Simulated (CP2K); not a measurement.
# CH7IOSi2 (SMILES OC[SiH]([SiH3])I): PM6

Aim: the vertical singlet–triplet gap of CH7IOSi2 at PM6, from 2 runs. 

Program for the calculation: CP2K 2026.2.

4 further runs of the same task are left out: 2 that didn't finish, 2 set aside as unsound or not needed.

**1. The structure to begin with**

CH7IOSi2: 12 atoms, total charge 0, spin state singlet. As SMILES, `OC[SiH]([SiH3])I`. The shape comes from a force field and isn't a relaxed structure. This is one conformer, not always the lowest.

Bond lengths: O1–C2 1.372 Å, C2–Si3 1.843 Å, Si3–Si4 2.337 Å, Si3–I5 2.467 Å, O1–H6 1.010 Å, C2–H7 1.078 Å, C2–H8 1.081 Å, Si3–H9 1.446 Å, Si4–H10 1.514 Å, Si4–H11 1.535 Å, Si4–H12 1.432 Å. Some angles: O1–C2–Si3 116.3°, C2–Si3–Si4 110.2°, C2–Si3–I5 108.5°, Si4–Si3–I5 108.4°, O1–C2–H7 107.4°, O1–C2–H8 108.1°, Si3–C2–H7 107.3°, Si3–C2–H8 108.5°, C2–O1–H6 112.1°, C2–Si3–H9 113.7°.

**2. Energy and gradient at PM6**

job.inp

```
&FORCE_EVAL
  METHOD Quickstep
  &DFT
    CHARGE 0
    MULTIPLICITY 1
    &QS
      METHOD PM6
      EPS_DEFAULT 1.0E-10
      &SE
        &COULOMB
          CUTOFF [angstrom] 50
          RC_RANGE [angstrom] 0
        &END COULOMB
        &EXCHANGE
          CUTOFF [angstrom] 50
          RC_RANGE [angstrom] 0
        &END EXCHANGE
      &END SE
    &END QS
    &POISSON
      PERIODIC NONE
      POISSON_SOLVER ANALYTIC
    &END POISSON
    &SCF
      SCF_GUESS ATOMIC
      EPS_SCF 1.0E-07
      MAX_SCF 150
      &DIAGONALIZATION
        ALGORITHM STANDARD
      &END DIAGONALIZATION
      &MIXING
        METHOD DIRECT_P_MIXING
        ALPHA 0.4
      &END MIXING
    &END SCF
    &PRINT
      &MOMENTS
        PERIODIC F
        REFERENCE COM
        MAX_MOMENT 1
      &END MOMENTS
      &MO ON
        ENERGIES T
        OCCUPATION_NUMBERS T
        NDIGITS 6
        &EACH
          QS_SCF 0
        &END EACH
        ADD_LAST NUMERIC
      &END MO
      &HIRSHFELD OFF
      &END HIRSHFELD
    &END PRINT
  &END DFT
  &SUBSYS
    &CELL
      ABC [angstrom] 16.8 17.2 16
      PERIODIC NONE
    &END CELL
    &COORD
      O      5.986900    10.155050     6.945950
      C      6.646600     9.128450     7.572950
      Si     8.478500     9.092550     7.373450
      Si     9.384100     7.289050     8.552150
      I      9.407900    11.179550     8.305150
      H      6.231600    11.055750     7.331650
      H      6.262100     8.205050     7.171350
      H      6.416800     9.175550     8.628050
      H      8.911300     9.037150     5.994950
      H      8.749000     6.020450     8.023050
      H      8.894600     7.370850    10.005050
      H     10.813100     7.213150     8.501150
    &END COORD
  &END SUBSYS
  &PRINT
    &FORCES ON
    &END FORCES
  &END PRINT
&END FORCE_EVAL

&GLOBAL
  PROJECT_NAME job
  RUN_TYPE ENERGY_FORCE
  PRINT_LEVEL MEDIUM
&END GLOBAL
```

Run with:

```
OMP_NUM_THREADS=1 cp2k.psmp job.inp > job.out
```

Log:

```text
CP2K| version string:                                       CP2K version 2026.2
[...]
 GLOBAL| Method name                                                        CP2K
[...]
 GLOBAL| Run type                                                   ENERGY_FORCE
[...]
                             - Atoms:                                         12
[...]
                             - Spherical basis functions:                     42
[...]
 Number of electrons:                                                         32
[...]
     1 P_Mix/Diag. 0.40E+00    0.0     0.79852531       -26.9741125195 -2.70E+01
[...]
    22 DIIS/Diag.  0.49E-07    0.0     0.00000009       -33.2085986012 -1.42E-14
  *** SCF run converged in    22 steps ***
  Core-core repulsion energy [eV]:                           1945.63830762609518
  Core Hamiltonian energy [eV]:                             -1456.59373008640273
  Two-electron integral energy [eV]:                        -2785.39300283085777
  Electronic energy [eV]:                                   -2849.29023150183139
  Total energy [eV]:                                         -903.65192387573632
  Atomic reference energy [eV]:                               902.35847385903651
  Heat of formation [kcal/mol]:                               -29.82766834151874
[...]
 SE_DIPOLE| Moment [Debye]         -0.32080381       1.97416811      -0.62868129
 SE_DIPOLE| Derivative [a.u.]       0.00000000       0.00000000       0.00000000
 ENERGY| Total FORCE_EVAL ( QS ) energy [hartree]            -33.208598601206845
 FORCES| Atomic forces [hartree/bohr]
 FORCES|   Atom     x               y               z               |f|
 FORCES|      1 -3.37030007E-02  4.63732318E-02 -2.85867168E-02   6.40591075E-02
 FORCES|      2  1.81021468E-02 -1.19010533E-02  2.05885538E-02   2.98866414E-02
 FORCES|      3  5.24243032E-02 -1.97010723E-02  2.42374023E-02   6.10236961E-02
 FORCES|      4 -4.21053307E-02  1.64515504E-02  1.66134155E-04   4.52055305E-02
 FORCES|      5 -1.25623030E-04 -5.40769209E-04  3.95926975E-05   5.56578893E-04
 FORCES|      6 -1.67202552E-03 -8.55363997E-03 -2.91792153E-03   9.19101149E-03
 FORCES|      7 -1.57434444E-02 -1.75436864E-02 -9.77220627E-03   2.55173077E-02
 FORCES|      8 -9.20581668E-03 -5.52610980E-03  2.32829450E-02   2.56394321E-02
 FORCES|      9  1.31971842E-03 -5.25239273E-04 -1.65011909E-02   1.65622110E-02
 FORCES|     10  4.23387561E-03  2.06117068E-03 -8.68309601E-04   4.78832839E-03
 FORCES|     11  5.83802724E-03  2.96367133E-04 -8.12056077E-03   1.00056935E-02
 FORCES|     12  2.06371696E-02 -8.90749710E-04 -1.54772205E-03   2.07142861E-02
 FORCES| Sum    -9.99200722E-16  1.09634524E-15 -3.08780779E-16
[...]
```

Run time: 0.88 s. Hardware: 1 thread of Intel Xeon 6975P-C (Granite Rapids), shared host; peak memory 0.19 GiB.

**3. The triplet**

qs.inp

```
&GLOBAL
 PROJECT_NAME qs
 RUN_TYPE ENERGY_FORCE
 PRINT_LEVEL MEDIUM
&END
&FORCE_EVAL
 METHOD QS
 &DFT
  CHARGE 0
  MULTIPLICITY 3
  UKS T
  # Quickstep
  &QS
   METHOD PM6
   EPS_DEFAULT 1.0E-10
   &SE
    &COULOMB
     CUTOFF [angstrom] 50
     RC_RANGE [angstrom] 0
    &END
    &EXCHANGE
     CUTOFF [angstrom] 50
     RC_RANGE [angstrom] 0
    &END
   &END
  &END
  # cluster boundary conditions
  &POISSON
   PERIODIC NONE
   POISSON_SOLVER ANALYTIC
  &END
  &SCF
   SCF_GUESS ATOMIC
   EPS_SCF 1.0E-07
   MAX_SCF 30
   &OT ON
    MINIMIZER DIIS
    PRECONDITIONER FULL_ALL
   &END
   &OUTER_SCF
    EPS_SCF 1.0E-07
    MAX_SCF 10
   &END
  &END
  # extra output
  &PRINT
   &MOMENTS
    PERIODIC F
    REFERENCE COM
    MAX_MOMENT 1
   &END
   &MO_CUBES
    NLUMO 5
    NHOMO -1
    WRITE_CUBE F
   &END
   &HIRSHFELD OFF
   &END
  &END
 &END
 # atoms, cell and kinds
 &SUBSYS
  &CELL
   ABC [angstrom] 16.8 17.2 16
   PERIODIC NONE
  &END
  &COORD
   O      5.986900    10.155050     6.945950
   C      6.646600     9.128450     7.572950
   Si     8.478500     9.092550     7.373450
   Si     9.384100     7.289050     8.552150
   I      9.407900    11.179550     8.305150
   H      6.231600    11.055750     7.331650
   H      6.262100     8.205050     7.171350
   H      6.416800     9.175550     8.628050
   H      8.911300     9.037150     5.994950
   H      8.749000     6.020450     8.023050
   H      8.894600     7.370850    10.005050
   H     10.813100     7.213150     8.501150
  &END
 &END
 &PRINT
  &FORCES ON
  &END
 &END
&END
```

Run with:

```
OMP_NUM_THREADS=1 cp2k.psmp qs.inp > qs.out
```

Log (excerpt; [...] marks lines left out):

```text
CP2K| version string:                                       CP2K version 2026.2
[...]
 GLOBAL| Method name                                                        CP2K
[...]
 GLOBAL| Run type                                                   ENERGY_FORCE
[...]
                             - Atoms:                                         12
[...]
                             - Spherical basis functions:                     42
[...]
 Number of electrons:                                                         17
[...]
     1 OT DIIS     0.15E+00    0.0     0.11698587       -27.9227247415 -2.79E+01
[...]
    15 OT DIIS     0.15E+00    0.0     0.00000010       -33.1264622535 -4.18E-11
  *** SCF run converged in    15 steps ***
  Core-core repulsion energy [eV]:                           1945.63830762609518
  Core Hamiltonian energy [eV]:                             -1439.06204985195927
  Two-electron integral energy [eV]:                        -2815.98627592523781
  Electronic energy [eV]:                                   -2847.05518781457840
  Total energy [eV]:                                         -901.41688018848311
  Atomic reference energy [eV]:                               902.35847385903651
  Heat of formation [kcal/mol]:                                21.71366759837989
[...]
 SE_DIPOLE| Moment [Debye]         -1.72513651       0.12089069      -1.85692925
 SE_DIPOLE| Derivative [a.u.]       0.00000000       0.00000000       0.00000000
 *** WARNING in qs_scf_post_se.F:140 :: Printing of MO cube files not ***
 *** implemented for Semi-Empirical method.                           ***
 ENERGY| Total FORCE_EVAL ( QS ) energy [hartree]            -33.126462253459323
[...]
```

It took 2.1 s on 1 thread of Intel Xeon 6975P-C (Granite Rapids), shared host; peak memory 0.19 GiB.

**4. What came out**

Level: PM6.

```
                                          quantity           value
                             singlet: total energy    -33.20860 Eh
                            singlet: dipole moment          2.10 D
                              singlet: HOMO energy        -8.95 eV
singlet: heat of formation at this unrelaxed shape  -29.8 kcal/mol
                 singlet: largest force on an atom      3.294 eV/Å
                             triplet: total energy    -33.12646 Eh
                            triplet: dipole moment          2.54 D
triplet: heat of formation at this unrelaxed shape   21.7 kcal/mol
                 triplet: largest force on an atom      3.304 eV/Å
  vertical energy of the triplet above the singlet        2.235 eV
```

What this shows: At this shape the triplet lies 2.24 eV (216 kJ/mol) above the singlet. The largest force (singlet) is 3.29 eV/Å: the shape isn't a stationary point for this species at this level.
